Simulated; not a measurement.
# STe (charge +1): vertical energies of changing the electron count in Python

What does it cost to change the electron count of STe (charge +1)? The task is vertical energies of changing the electron count, for STe (charge +1).

Program: an electronic-structure code, driven from Python. Level of theory: r2SCAN0/def2-SVPD. These are calculated values, not measurements.

**1. Starting point**

Bond lengths: Te1–S2 2.405 Å.

The script holds or builds the structure itself.

**2. The code**

Contents of ste_ip.py:

```python
import dft as az


def single_point(molecule, charge=0, unpaired=0):
    calc = (
        molecule.calculation()
        .basis(gaussian='def2-SVPD')
        .functional('r2scan0')
    )
    if charge:
        calc = calc.charge(charge)
    if unpaired:
        calc = calc.spin('collinear', total=unpaired)
    return calc.run().report['free_energy_ev']


def main() -> None:
    system = (
        az.Crystal.molecule()
        .atom('Te', (0.0, 0.0, 0.0))
        .atom('S', (0.0, 0.0, 2.405))
    )

    parent = single_point(system, 1, 1)
    cation = single_point(system, 2, 0)
    print(f'E(N)   = {parent:.5f} eV')
    print(f'E(N-1) = {cation:.5f} eV  (0 unpaired)')
    print(f'vertical ionisation energy {cation - parent:.3f} eV')
    other = single_point(system, 2, 2)
    print(f'to the state with 2 unpaired electrons: {other - parent:.3f} eV')


if __name__ == '__main__':
    main()
```

**3. The calls as engine input**

The engine receives this input (first run):

```yaml
crystal:
  periodic: [false, false, false]
  atoms:
    - { symbol: Te, position_ang: [0.0, 0.0, 0.0] }
    - { symbol: S, position_ang: [0.0, 0.0, 2.405] }
basis:
  gaussian:
    orbitals: def2-SVPD
hamiltonian:
  xc: r2scan0
magnetization:
  spin_polarized: true
  initial_magnetization: 1.0
total_charge: 1.0
```

**4. Running it**

Run with:

```
python ste_ip.py
```

Output:

```text
E(N)   = -18116.90645 eV
E(N-1) = -18100.49572 eV  (0 unpaired)
vertical ionisation energy 16.411 eV
to the state with 2 unpaired electrons: 16.683 eV
```

It took 56 s on 1 thread of Arm Neoverse V1, shared host; peak memory 0.27 GiB.

**5. What changed from run to run**

The engine's inputs for the other runs:

Run 2, against run 1:

```diff
@@ -11,4 +11 @@
-magnetization:
-  spin_polarized: true
-  initial_magnetization: 1.0
-total_charge: 1.0
+total_charge: 2.0
```

Run 3, against run 1:

```diff
@@ -13,2 +13,2 @@
-  initial_magnetization: 1.0
-total_charge: 1.0
+  initial_magnetization: 2.0
+total_charge: 2.0
```

**6. Run by run**

From the records of these 3 runs:

```csv
run,system,unpaired or total moment,energy (eV),<S²>,SCF cycles,CPU time (s)
1,"STe, charge +1",1,-18116.9064,1.39,96,22
2,"STe, charge +2",not set,-18100.4957,0.00,19,3
3,"STe, charge +2",2,-18100.2236,2.51,142,30
```

Totals carry meaning only in balanced differences at one level of theory.

**7. What came out**

| quantity | value |
| --- | --- |
| vertical ionisation energy | 16.411 eV |
| runs compared | 3 |

In CPU time, run 3 cost about 10 times as much as run 2. The geometry is a force-field or estimated start, not a minimum of this method, and the basis set is short of its limit. All parts are taken at fixed geometry, without zero-point energy. At an unrelaxed start these energies can be a whole eV from those at the minimum, and a small affinity can change sign. def2 sets replace the cores of elements past krypton by effective core potentials. The species is open-shell (spin multiplicity 2). The expectation value of S² is noticeably off S(S+1) in at least one run, so that state is spin-contaminated. The spin state was assumed, and another may lie lower.
